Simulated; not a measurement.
**RbBr: a response run at many settings**

Aim: for RbBr, vary one setting at a time.

Method: DFT LDA, scalar-relativistic, plane waves, PAW.

## (1) The structure to begin with

The structure is cubic, space group Fm-3m (No. 225). Conventional cell: a = 6.536 Å, b = 6.536 Å, c = 6.536 Å, α = 90.00°, β = 90.00°, γ = 90.00°. Around Rb (site symmetry m-3m) lie 6 Br at 3.27 Å. Br (site symmetry m-3m) is surrounded by 6 Rb at 3.27 Å.

Coordinates:

```cif
data_structure
_symmetry_space_group_name_H-M 'Fm-3m'
_symmetry_Int_Tables_number 225
_cell_length_a 6.5364
_cell_length_b 6.5364
_cell_length_c 6.5364
_cell_angle_alpha 90.000
_cell_angle_beta 90.000
_cell_angle_gamma 90.000
_cell_volume 279.26
loop_
_atom_site_label
_atom_site_type_symbol
_atom_site_symmetry_multiplicity
_atom_site_Wyckoff_symbol
_atom_site_fract_x
_atom_site_fract_y
_atom_site_fract_z
_atom_site_occupancy
Rb1 Rb 4 a 0.00000 0.00000 0.00000 1
Br1 Br 4 b 0.50000 0.00000 0.00000 1
```

This is a trial structure built by rule; it need not be a known or stable form of this composition.

This is a trial structure, the rocksalt prototype, and another one may lie lower.

## (2) The reference run: elastic constants

input.yaml

```yaml
crystal:
  lattice:
    - [0.0, 3.2682, 3.2682]
    - [3.2682, 0.0, 3.2682]
    - [3.2682, 3.2682, 0.0]
  atoms:
    - { symbol: Rb, position: [0.0, 0.0, 0.0] }
    - { symbol: Br, position: [0.5, 0.5, 0.5] }
basis:
  ecutwfc: 420
kpoints:
  mp_grid: { grid: [6, 6, 6] }
hamiltonian:
  xc: lda
scf:
  occupations: { method: fixed }
output:
  forces: true
  stress: true
  eigenvalues: true
elastic:
  mode: relaxed_ion
  stencil: two_point
```

Started as:

```
dft run input.yaml --threads 1 --pin off --max-ram 1228MiB --backend cpu --events-out ev --progress --plain --runs-dir out
```

Standard output:

```text
Warning: RAYON_NUM_THREADS=1 ignored (pool sized by the plan → 1); use --threads N
Engine: dft, aarch64-unknown-linux-gnu
Pseudopotentials: kind: paw
Pseudopotential: Rb, paw, valence charge 9, recommended cutoff 420 eV (normal), Rb.paw
Pseudopotential: Br, paw, valence charge 7, recommended cutoff 420 eV (normal), Br.paw
Functional definition: SPW92
  exchange = slater_x
  correlation = pw_c
Crystal: 2 atoms, lattice volume = 69.816 Å³
Basis set: ecut = 420 eV, 1363 PW (Γ)
Bands: 12, of which v1, the nominal top of the filled ones, is band 8 counted from 1 (7 counted from 0)
Symmetry: 48 space group operations
Space group: Fm-3m (ITA 225), of the structure as read, at distance tolerance 4.1e-5 Å
k-points: 16 of 216
Non-local potential: Rb, projectors of the file, l = 0: 3, l = 1: 2, l = 2: 2
Non-local potential: Br, projectors of the file, l = 0: 2, l = 1: 2, l = 2: 2
PAW form: soft (Blöchl's): semilocal exchange-correlation on the pseudo side does not see the compensation charge
PAW frozen core: Rb, regenerated for the run's functional, and the local potential with it (the file was generated under x = pbe(κ = 0.804, μ = 0.2195149727645171), c = pbe(β = 0.06672455060314922))
PAW frozen core: Br, regenerated for the run's functional, and the local potential with it (the file was generated under x = pbe(κ = 0.804, μ = 0.2195149727645171), c = pbe(β = 0.06672455060314922))
PAW one-centre angular grid: Rb, 110 points (default); XC on 64 Gauss nodes
PAW one-centre angular grid: Br, 110 points (default); XC on 64 Gauss nodes
Initial density: superposition of atomic densities (neutral atoms: chi_scale 0, normalization atom), corrected by the library's trained network
Initial wavefunctions: pseudopotential atomic-orbital guess
Functional: x = slater, c = lda
SCF iter   1: F=—  HF=-5868.112298 eV  |F-HF|=—  |Δ(HF+E_count)|=         —  Δρ=4.27e-3  dr2=8.38e-3  ethr=1.77e-3  ⟨swp⟩=6.0  Hψ=1112  notcnv=0  defer=29
preconditioner: auto → none  [insulator: Δε(μ)=4.283 eV  Ē_g=13.352 eV  n_scr=14 (ndim 8)  ℏωp=16.6 eV  f_vac=0.044  ε∞_Penn≈2.6]
SCF iter   2: F=—  HF=-5868.110972 eV  |F-HF|=—  |Δ(HF+E_count)|=   1.33e-3  Δρ=2.09e-3  dr2=1.51e-3  ethr=5.24e-5  ⟨swp⟩=2.1  Hψ=395  notcnv=0  defer=30
SCF iter   3: F=—  HF=-5868.110769 eV  |F-HF|=—  |Δ(HF+E_count)|=   2.04e-4  Δρ=3.99e-4  dr2=1.80e-4  ethr=9.45e-6  ⟨swp⟩=2.8  Hψ=324  notcnv=0  defer=30
SCF iter   4: F=—  HF=-5868.110716 eV  |F-HF|=—  |Δ(HF+E_count)|=   5.28e-5  Δρ=3.32e-5  dr2=2.35e-7  ethr=1.12e-6  ⟨swp⟩=2.0  Hψ=244  notcnv=0  defer=30
SCF iter   5: F=—  HF=-5868.110717 eV  |F-HF|=—  |Δ(HF+E_count)|=   8.02e-7  Δρ=7.48e-6  dr2=1.02e-8  ethr=1.47e-9  ⟨swp⟩=2.2  Hψ=338  notcnv=0  defer=16
SCF iter   6: F=—  HF=-5868.110717 eV  |F-HF|=—  |Δ(HF+E_count)|=   1.09e-9  Δρ=6.55e-7  dr2=2.13e-10  ethr=6.37e-11  ⟨swp⟩=2.2  Hψ=307  notcnv=0  defer=16
SCF iter   7: F=—  HF=-5868.110717 eV  |F-HF|=—  |Δ(HF+E_count)|=  8.28e-11  Δρ=2.13e-7  dr2=3.01e-11  ethr=1.33e-12  ⟨swp⟩=2.0  Hψ=320  notcnv=0  defer=16
SCF iter   8: F=—  HF=-5868.110717 eV  |F-HF|=—  |Δ(HF+E_count)|=  1.09e-11  Δρ=4.98e-8  dr2=1.45e-12  ethr=1.88e-13 (applied; sched 1.00e-12)  ⟨swp⟩=2.0  Hψ=272  notcnv=0  defer=16
SCF iter   9: F=-5868.110717 eV  HF=-5868.110717 eV  |F-HF|=9.09e-13  |Δ(HF+E_count)|=  3.64e-12  Δρ=9.44e-9  dr2=5.91e-14  ethr=1.00e-12  ⟨swp⟩=8.7  Hψ=1138  notcnv=0
SCF 1 converged in 9 iterations: F = -5868.110717 eV  dr2 = 5.91e-14
Crystal: 2 atoms, lattice volume = 69.677 Å³
Symmetry: 16 space group operations
k-points: 30 of 216
Initial density: handed on by an earlier stage of this run
Initial wavefunctions: those handed on with the density
iter 1 solved again at ethr=5.96e-8 eV; its pass at ethr=3.10e-3 eV (dr2=9.54e-6 eV) is discarded
SCF iter   1: F=—  HF=-5868.109556 eV  |F-HF|=—  |Δ(HF+E_count)|=         —  Δρ=5.62e-5  dr2=3.76e-6  ethr=5.96e-8  ⟨swp⟩=3.4  Hψ=2432  notcnv=0  defer=52
preconditioner: auto → none  [insulator: Δε(μ)=4.326 eV  Ē_g=13.370 eV  n_scr=14 (ndim 8)  ℏωp=16.6 eV  f_vac=0.036  ε∞_Penn≈2.5]
SCF iter   2: F=—  HF=-5868.109556 eV  |F-HF|=—  |Δ(HF+E_count)|=   3.60e-7  Δρ=2.25e-5  dr2=4.42e-7  ethr=2.35e-8  ⟨swp⟩=2.4  Hψ=618  notcnv=0  defer=28
SCF iter   3: F=—  HF=-5868.109549 eV  |F-HF|=—  |Δ(HF+E_count)|=   7.21e-6  Δρ=5.00e-6  dr2=2.96e-8  ethr=2.76e-9  ⟨swp⟩=2.0  Hψ=570  notcnv=0  defer=5
SCF iter   4: F=—  HF=-5868.109549 eV  |F-HF|=—  |Δ(HF+E_count)|=   6.21e-9  Δρ=1.72e-6  dr2=1.70e-9  ethr=1.85e-10  ⟨swp⟩=2.5  Hψ=512  notcnv=0  defer=5
SCF iter   5: F=—  HF=-5868.109549 eV  |F-HF|=—  |Δ(HF+E_count)|=  2.73e-10  Δρ=3.43e-7  dr2=5.18e-11  ethr=1.06e-11  ⟨swp⟩=2.1  Hψ=519  notcnv=0  defer=5
SCF iter   6: F=—  HF=-5868.109549 eV  |F-HF|=—  |Δ(HF+E_count)|=  2.18e-11  Δρ=3.68e-8  dr2=5.25e-13  ethr=3.24e-13 (applied; sched 1.00e-12)  ⟨swp⟩=2.2  Hψ=596  notcnv=0  defer=5
SCF iter   7: F=-5868.109549 eV  HF=-5868.109549 eV  |F-HF|=0.00e0  |Δ(HF+E_count)|=  9.09e-13  Δρ=3.35e-9  dr2=6.37e-15  ethr=1.00e-12  ⟨swp⟩=5.0  Hψ=1390  notcnv=0
SCF 2 converged in 7 iterations: F = -5868.109549 eV  dr2 = 6.37e-15
Crystal: 2 atoms, lattice volume = 69.956 Å³
iter 1 solved again at ethr=4.79e-12 eV; its pass at ethr=3.10e-3 eV (dr2=7.66e-10 eV) is discarded
SCF iter   1: F=—  HF=-5868.111781 eV  |F-HF|=—  |Δ(HF+E_count)|=         —  Δρ=1.40e-6  dr2=6.50e-10  ethr=4.79e-12  ⟨swp⟩=3.8  Hψ=2447  notcnv=0  defer=33
preconditioner: auto → none  [insulator: Δε(μ)=4.316 eV  Ē_g=13.361 eV  n_scr=14 (ndim 8)  ℏωp=16.6 eV  f_vac=0.036  ε∞_Penn≈2.5]
SCF iter   2: F=—  HF=-5868.111781 eV  |F-HF|=—  |Δ(HF+E_count)|=  3.09e-11  Δρ=5.82e-7  dr2=6.34e-11  ethr=4.06e-12  ⟨swp⟩=2.0  Hψ=495  notcnv=0  defer=33
SCF iter   3: F=—  HF=-5868.111781 eV  |F-HF|=—  |Δ(HF+E_count)|=  3.82e-11  Δρ=1.79e-7  dr2=6.15e-12  ethr=3.96e-13 (applied; sched 1.00e-12)  ⟨swp⟩=2.0  Hψ=570  notcnv=0  defer=33
SCF iter   4: F=—  HF=-5868.111781 eV  |F-HF|=—  |Δ(HF+E_count)|=  9.09e-12  Δρ=4.49e-8  dr2=1.91e-13  ethr=3.84e-14 (applied; sched 1.00e-12)  ⟨swp⟩=2.0  Hψ=458  notcnv=0  defer=33
SCF iter   5: F=-5868.111781 eV  HF=-5868.111781 eV  |F-HF|=9.09e-13  |Δ(HF+E_count)|=    0.00e0  Δρ=5.55e-9  dr2=7.10e-15  ethr=1.00e-12  ⟨swp⟩=4.9  Hψ=1264  notcnv=0
SCF 3 converged in 5 iterations: F = -5868.111781 eV  dr2 = 7.10e-15
Symmetry: 8 space group operations
k-points: 46 of 216
iter 1 solved again at ethr=4.69e-8 eV; its pass at ethr=3.10e-3 eV (dr2=7.51e-6 eV) is discarded
SCF iter   1: F=—  HF=-5868.110719 eV  |F-HF|=—  |Δ(HF+E_count)|=         —  Δρ=3.06e-5  dr2=4.91e-7  ethr=4.69e-8  ⟨swp⟩=3.0  Hψ=3616  notcnv=0  defer=69
preconditioner: auto → none  [insulator: Δε(μ)=4.322 eV  Ē_g=13.365 eV  n_scr=14 (ndim 8)  ℏωp=16.6 eV  f_vac=0.036  ε∞_Penn≈2.5]
SCF iter   2: F=—  HF=-5868.110716 eV  |F-HF|=—  |Δ(HF+E_count)|=   3.44e-6  Δρ=1.35e-5  dr2=8.85e-8  ethr=3.07e-9  ⟨swp⟩=2.8  Hψ=965  notcnv=0  defer=48
SCF iter   3: F=—  HF=-5868.110716 eV  |F-HF|=—  |Δ(HF+E_count)|=   2.20e-8  Δρ=1.30e-6  dr2=7.87e-10  ethr=5.53e-10  ⟨swp⟩=2.3  Hψ=930  notcnv=0  defer=48
SCF iter   4: F=—  HF=-5868.110716 eV  |F-HF|=—  |Δ(HF+E_count)|=  6.18e-10  Δρ=7.59e-8  dr2=2.81e-12  ethr=4.92e-12  ⟨swp⟩=2.6  Hψ=915  notcnv=0  defer=48
SCF iter   5: F=—  HF=-5868.110716 eV  |F-HF|=—  |Δ(HF+E_count)|=    0.00e0  Δρ=1.41e-8  dr2=1.76e-13  ethr=1.00e-12  ⟨swp⟩=6.0  Hψ=2377  notcnv=0
SCF iter   6: F=-5868.110716 eV  HF=-5868.110716 eV  |F-HF|=3.64e-12  |Δ(HF+E_count)|=  1.82e-12  Δρ=3.90e-9  dr2=1.18e-14  ethr=1.00e-12  ⟨swp⟩=5.0  Hψ=1957  notcnv=0
SCF 4 converged in 6 iterations: F = -5868.110716 eV  dr2 = 1.18e-14
iter 1 solved again at ethr=1.00e-12 eV; its pass at ethr=3.10e-3 eV (dr2=5.28e-11 eV) is discarded
SCF iter   1: F=—  HF=-5868.110716 eV  |F-HF|=—  |Δ(HF+E_count)|=         —  Δρ=7.79e-7  dr2=6.28e-11  ethr=1.00e-12  ⟨swp⟩=3.8  Hψ=3756  notcnv=0  defer=52
SCF iter   2: F=—  HF=-5868.110716 eV  |F-HF|=—  |Δ(HF+E_count)|=  8.73e-11  Δρ=3.93e-7  dr2=1.34e-11  ethr=3.92e-13 (applied; sched 1.00e-12)  ⟨swp⟩=2.0  Hψ=899  notcnv=0  defer=52
SCF iter   3: F=—  HF=-5868.110716 eV  |F-HF|=—  |Δ(HF+E_count)|=  3.27e-11  Δρ=3.86e-8  dr2=4.76e-13  ethr=8.39e-14 (applied; sched 1.00e-12)  ⟨swp⟩=1.0  Hψ=555  notcnv=0  defer=52
SCF iter   4: F=-5868.110716 eV  HF=-5868.110716 eV  |F-HF|=0.00e0  |Δ(HF+E_count)|=  1.82e-12  Δρ=6.12e-9  dr2=2.46e-14  ethr=1.00e-12  ⟨swp⟩=5.1  Hψ=2116  notcnv=0
SCF 5 converged in 4 iterations: F = -5868.110716 eV  dr2 = 2.46e-14
SCF converged after 9 iterations
Free energy (F): -5868.110717 eV
Harris-Foulkes:  -5868.110717 eV  (|F-HF|=9.09e-13)
Internal energy: -5868.110717 eV  (E = F + TS)
E sigma→0 (E₀):  -5868.110717 eV
Fermi energy:    1.987705 eV
--- Per-component energies (eV) ---
  E_band       = -93.817746
  E_kinetic    = 329.441417
  E_local      = -749.631356  (includes V_loc(G=0)·N_el)
  E_nonlocal   = 249.494850
  E_hartree    = 186.130356
  E_xc         = -391.968613
  E_vxc        = -243.374448  (∫ρ·V_xc dr)
  E_paw        = -4684.285329  (= ΣΔE_a)
  E_vpaw       = -52.008924  (= ΣTr[D̂ρ^β])
  E_aug_tail   = -0.000002  (compensation charges beyond the density's cutoff)
  E_ewald      = -807.769809
  E_core_change = 0.477770  (= ΣΔE_core)
  E_smearing   = -0.000000  (= −TS)
  E_closure    = -0.000000  (closes the sum)
  Σ components = -5868.110717   (vs F -5868.110717, Δ=0.00e0)
--- Forces (eV/Å), atoms counted from 1 ---
  atom   1  Rb    -0.00000000     0.00000000    -0.00000000
  atom   2  Br     0.00000000    -0.00000000     0.00000000
  max |Σ_I F_I| component: 1.21e-29 eV/Å
--- Stress (GPa, compression-positive) ---
        1.279744      -0.000000      -0.000000
        0.000000       1.279744      -0.000000
       -0.000000       0.000000       1.279744
  P = ⅓ Tr σ = 1.2797 GPa (12.797 kbar)
--- Band table (eV; the first three rows and the last of 16) ---
  k-point 0: bands = ["-22.1081", "-10.4292", "-6.1956", "-6.1956", "-6.1956", "1.9877", "1.9877", "1.9877", "6.3115", "9.0224", "9.0224", "9.0224"]
  k-point 1: bands = ["-22.1027", "-10.4522", "-6.1981", "-6.1981", "-6.1713", "1.5620", "1.8432", "1.8432", "7.0822", "8.8866", "9.4029", "9.4029"]
  k-point 2: bands = ["-22.0920", "-10.4975", "-6.2027", "-6.2027", "-6.1230", "0.9170", "1.5801", "1.5801", "8.3435", "9.2891", "10.4682", "10.4682"]
  k-point 15: bands = ["-22.0806", "-10.3931", "-6.4855", "-6.3814", "-6.1989", "1.4234", "1.5305", "1.6959", "7.9474", "9.9873", "10.1669", "11.2867"]
--- Elastic constants: 2 strain directions × 2 members + reference (group order 48) ---
  dense FFT box of the reference and of every strained cell: 32×32×32
  strains applied: 11, 23; error gains: componentwise 1.00 (the most a stress slope's error grows in a printed constant), spectral 1.73 (1 for all six strains in a standard setting)
  C = ∂σ_k/∂η_j (tension-positive GPa; Voigt order 11 22 33 23 13 12):
        62.333      5.966      5.966     -0.000     -0.000      0.000
         5.966     62.333      5.966      0.000     -0.000     -0.000
         5.966      5.966     62.333      0.000      0.000     -0.000
        -0.000      0.000      0.000      2.937     -0.000      0.000
        -0.000     -0.000      0.000     -0.000      2.937      0.000
        -0.000      0.000      0.000     -0.000     -0.000      2.937
  reference stress σ⁰ (GPa):     -1.280     -1.280     -1.280      0.000      0.000      0.000
  C* (energy form; C + prestress term) asymmetry max|C*_kj − C*_jk| = 1.776e-15 GPa — a small one proves nothing (zero by symmetry where the batch's group is 432, −43m or m−3m); a large one is finite-difference/SCF noise where every solve meets its electron count
  moduli (Voigt/Reuss/Hill, GPa): K = 24.76/24.76/24.76   G = 13.04/4.58/8.81   E = 23.62   ν = 0.341
  mechanically stable: yes (min eigenvalue of sym C = 2.94 GPa)
  strain η (Voigt 11):  stress-route row diagonal C_11 = 62.33 GPa, energy-path curvature d²(F+E_count+ΔE)/dδ²/Ω₀ = 62.35 GPa
         δ    σ_11 (GPa)             F (eV)   n_scf  n_hpsi   n_pw
    -2.000e-3      -1.4061       -5868.1095485       7    7061   1380   relax 0 steps, max|allowed force component| 1.00e-29 eV/Å
     2.000e-3      -1.1567       -5868.1117811       5    5656   1380   relax 0 steps, max|allowed force component| 7.15e-31 eV/Å
  strain η (Voigt 23):  stress-route row diagonal C_44 = 2.94 GPa, energy-path curvature d²(F+E_count+ΔE)/dδ²/Ω₀ = 3.58 GPa
         δ    σ_23 (GPa)             F (eV)   n_scf  n_hpsi   n_pw
    -2.000e-3      -0.0059       -5868.1107160       6   11410   1380   relax 0 steps, max|allowed force component| 2.37e-30 eV/Å
     2.000e-3       0.0059       -5868.1107160       4    7974   1380   relax 0 steps, max|allowed force component| 9.47e-30 eV/Å
```

Run time: 13 s. Hardware: 1 thread of an Arm CPU, shared host; peak memory 0.33 GiB.

The cell stands under 1.3 GPa, so these are stress–strain coefficients at that pressure.

Derived from the tensor and the density, 3.933 g/cm³, with v_l = √((B+4G/3)/ρ), v_t = √(G/ρ), v_m = [(2/v_t³+1/v_l³)/3]^(−1/3) and Θ = (ħ/k_B)·v_m·(6π²n/V)^(1/3):

| quantity | value |
| --- | --- |
| bulk modulus B | 24.8 GPa |
| shear modulus G | 8.8 GPa |
| B/G | 2.81 |
| universal anisotropy index | 9.24 |
| sound speeds v_l, v_t | 3046, 1496 m/s |
| Debye temperature Θ | 153 K |

Young's modulus by Cartesian direction:

| direction | E (GPa) |
| --- | --- |
| (1, 0, 0) | 61 |
| (0, 1, 0) | 61 |
| (0, 0, 1) | 61 |
| (1, 1, 0) | 11 |
| (1, 0, 1) | 11 |
| (0, 1, 1) | 11 |
| (1, 1, 1) | 8 |

## (3) Changed: k mesh 5×5×5

Edit input.yaml of step 2 so:

```diff
@@ -11,3 +11,3 @@
 kpoints:
-  mp_grid: { grid: [6, 6, 6] }
+  mp_grid: { grid: [5, 5, 5] }
 hamiltonian:
```

Started as:

```
dft run input.yaml --threads 1 --pin off --max-ram 1228MiB --backend cpu --events-out ev --progress --plain --runs-dir out
```

Standard output, shortened:

```text
Warning: RAYON_NUM_THREADS=1 ignored (pool sized by the plan → 1); use --threads N
[...]
[... 4 set-up lines as earlier in the session ...]
[...]
Crystal: 2 atoms, lattice volume = 69.816 Å³
Basis set: ecut = 420 eV, 1363 PW (Γ)
Bands: 12, of which v1, the nominal top of the filled ones, is band 8 counted from 1 (7 counted from 0)
[... 2 set-up lines as earlier in the session ...]
k-points: 10 of 125
[...]
SCF iter   1: F=—  HF=-5868.112301 eV  |F-HF|=—  |Δ(HF+E_count)|=         —  Δρ=4.28e-3  dr2=8.46e-3  ethr=1.77e-3  ⟨swp⟩=5.9  Hψ=700  notcnv=0  defer=18
[...]
  moduli (Voigt/Reuss/Hill, GPa): K = 24.76/24.76/24.76   G = 13.04/4.58/8.81   E = 23.63   ν = 0.341
  mechanically stable: yes (min eigenvalue of sym C = 2.94 GPa)
  strain η (Voigt 11):  stress-route row diagonal C_11 = 62.35 GPa, energy-path curvature d²(F+E_count+ΔE)/dδ²/Ω₀ = 62.33 GPa
         δ    σ_11 (GPa)             F (eV)   n_scf  n_hpsi   n_pw
    -2.000e-3      -1.4067       -5868.1094834       7    4239   1369   relax 0 steps, max|allowed force component| 9.66e-30 eV/Å
     2.000e-3      -1.1573       -5868.1117196       5    3413   1378   relax 0 steps, max|allowed force component| 2.22e-31 eV/Å
  strain η (Voigt 23):  stress-route row diagonal C_44 = 2.94 GPa, energy-path curvature d²(F+E_count+ΔE)/dδ²/Ω₀ = 3.56 GPa
         δ    σ_23 (GPa)             F (eV)   n_scf  n_hpsi   n_pw
    -2.000e-3      -0.0059       -5868.1106523       5    5545   1374   relax 0 steps, max|allowed force component| 1.97e-30 eV/Å
     2.000e-3       0.0059       -5868.1106523       4    4609   1374   relax 0 steps, max|allowed force component| 7.10e-30 eV/Å
```

Run time: 8.1 s. Hardware: 1 thread of an Arm CPU, shared host; peak memory 0.3 GiB.

## (4) Trial: strain amplitude 0.001

Edit input.yaml of step 3 so:

```diff
@@ -11,3 +11,3 @@
 kpoints:
-  mp_grid: { grid: [5, 5, 5] }
+  mp_grid: { grid: [6, 6, 6] }
 hamiltonian:
@@ -23 +23,2 @@
   stencil: two_point
+  amplitude: 0.001
```

Started as:

```
dft run input.yaml --threads 1 --pin off --max-ram 1228MiB --backend cpu --events-out ev --progress --plain --runs-dir out
```

Standard output, shortened:

```text
Warning: RAYON_NUM_THREADS=1 ignored (pool sized by the plan → 1); use --threads N
[...]
[... 4 set-up lines as earlier in the session ...]
[...]
Crystal: 2 atoms, lattice volume = 69.816 Å³
Basis set: ecut = 420 eV, 1363 PW (Γ)
Bands: 12, of which v1, the nominal top of the filled ones, is band 8 counted from 1 (7 counted from 0)
[... 2 set-up lines as earlier in the session ...]
k-points: 16 of 216
[...]
SCF iter   1: F=—  HF=-5868.112298 eV  |F-HF|=—  |Δ(HF+E_count)|=         —  Δρ=4.27e-3  dr2=8.38e-3  ethr=1.77e-3  ⟨swp⟩=6.0  Hψ=1112  notcnv=0  defer=29
[...]
  moduli (Voigt/Reuss/Hill, GPa): K = 24.76/24.76/24.76   G = 13.04/4.57/8.80   E = 23.61   ν = 0.341
  mechanically stable: yes (min eigenvalue of sym C = 2.94 GPa)
  strain η (Voigt 11):  stress-route row diagonal C_11 = 62.34 GPa, energy-path curvature d²(F+E_count+ΔE)/dδ²/Ω₀ = 62.35 GPa
         δ    σ_11 (GPa)             F (eV)   n_scf  n_hpsi   n_pw
    -1.000e-3      -1.3425       -5868.1101469       7    6952   1380   relax 0 steps, max|allowed force component| 5.92e-31 eV/Å
     1.000e-3      -1.2178       -5868.1112633       4    5465   1380   relax 0 steps, max|allowed force component| 4.54e-30 eV/Å
  strain η (Voigt 23):  stress-route row diagonal C_44 = 2.94 GPa, energy-path curvature d²(F+E_count+ΔE)/dδ²/Ω₀ = 3.58 GPa
         δ    σ_23 (GPa)             F (eV)   n_scf  n_hpsi   n_pw
    -1.000e-3      -0.0029       -5868.1107171       6   11052   1380   relax 0 steps, max|allowed force component| 5.92e-31 eV/Å
     1.000e-3       0.0029       -5868.1107171       4    7508   1380   relax 0 steps, max|allowed force component| 5.92e-31 eV/Å
```

Wall time 13 s (1 thread of an Arm CPU, shared host); peak memory 0.33 GiB.

## (5) The same with strain amplitude 0.15

Edit input.yaml of step 4 so:

```diff
@@ -16,2 +16,3 @@
   occupations: { method: fixed }
+  max_iter: 60
 output:
@@ -23,2 +24,2 @@
   stencil: two_point
-  amplitude: 0.001
+  amplitude: 0.15
```

Started as:

```
dft run input.yaml --threads 1 --pin off --max-ram 1228MiB --backend cpu --events-out ev --progress --plain --runs-dir out
```

Standard output:

```text
Error: invalid value for `elastic.amplitude`: must be finite and in (0, 0.1); got 0.15
```

Wall time 0.01 s (1 thread, shared host); peak memory 0.05 GiB.

The input was turned down before any cycle.

## (6) Trial: strain amplitude 0.0002

Edit input.yaml of step 5 so:

```diff
@@ -16,3 +16,2 @@
   occupations: { method: fixed }
-  max_iter: 60
 output:
@@ -24,2 +23,2 @@
   stencil: two_point
-  amplitude: 0.15
+  amplitude: 0.0002
```

Started as:

```
dft run input.yaml --threads 1 --pin off --max-ram 1228MiB --backend cpu --events-out ev --progress --plain --runs-dir out
```

Standard output, shortened:

```text
[...]
SCF converged after 9 iterations
Free energy (F): -5868.110717 eV
[...]
E sigma→0 (E₀):  -5868.110717 eV
Fermi energy:    1.987705 eV
[...]
--- Forces (eV/Å), atoms counted from 1 ---
  atom   1  Rb    -0.00000000     0.00000000    -0.00000000
  atom   2  Br     0.00000000    -0.00000000     0.00000000
[...]
--- Stress (GPa, compression-positive) ---
        1.279744      -0.000000      -0.000000
        0.000000       1.279744      -0.000000
       -0.000000       0.000000       1.279744
  P = ⅓ Tr σ = 1.2797 GPa (12.797 kbar)
--- Band table (eV; the first three rows and the last of 16) ---
  k-point 0: bands = ["-22.1081", "-10.4292", "-6.1956", "-6.1956", "-6.1956", "1.9877", "1.9877", "1.9877", "6.3115", "9.0224", "9.0224", "9.0224"]
[...]
--- Elastic constants: 2 strain directions × 2 members + reference (group order 48) ---
[...]
  moduli (Voigt/Reuss/Hill, GPa): K = 24.74/24.74/24.74   G = 13.02/4.54/8.78   E = 23.55   ν = 0.341
  mechanically stable: yes (min eigenvalue of sym C = 2.91 GPa)
  strain η (Voigt 11):  stress-route row diagonal C_11 = 62.33 GPa, energy-path curvature d²(F+E_count+ΔE)/dδ²/Ω₀ = 62.26 GPa
         δ    σ_11 (GPa)             F (eV)   n_scf  n_hpsi   n_pw
    -2.000e-4      -1.2922       -5868.1106057       6    6388   1380   relax 0 steps, max|allowed force component| 2.47e-31 eV/Å
     2.000e-4      -1.2673       -5868.1108282       3    4706   1380   relax 0 steps, max|allowed force component| 5.18e-31 eV/Å
  strain η (Voigt 23):  stress-route row diagonal C_44 = 2.91 GPa, energy-path curvature d²(F+E_count+ΔE)/dδ²/Ω₀ = 3.58 GPa
         δ    σ_23 (GPa)             F (eV)   n_scf  n_hpsi   n_pw
    -2.000e-4      -0.0006       -5868.1107166       4    8778   1380   relax 0 steps, max|allowed force component| 7.84e-30 eV/Å
     2.000e-4       0.0006       -5868.1107166       2    6527   1380   relax 0 steps, max|allowed force component| 1.36e-29 eV/Å
```

Wall time 11 s (1 thread of an Arm CPU, shared host); peak memory 0.33 GiB.

[end of part 1 of 2]
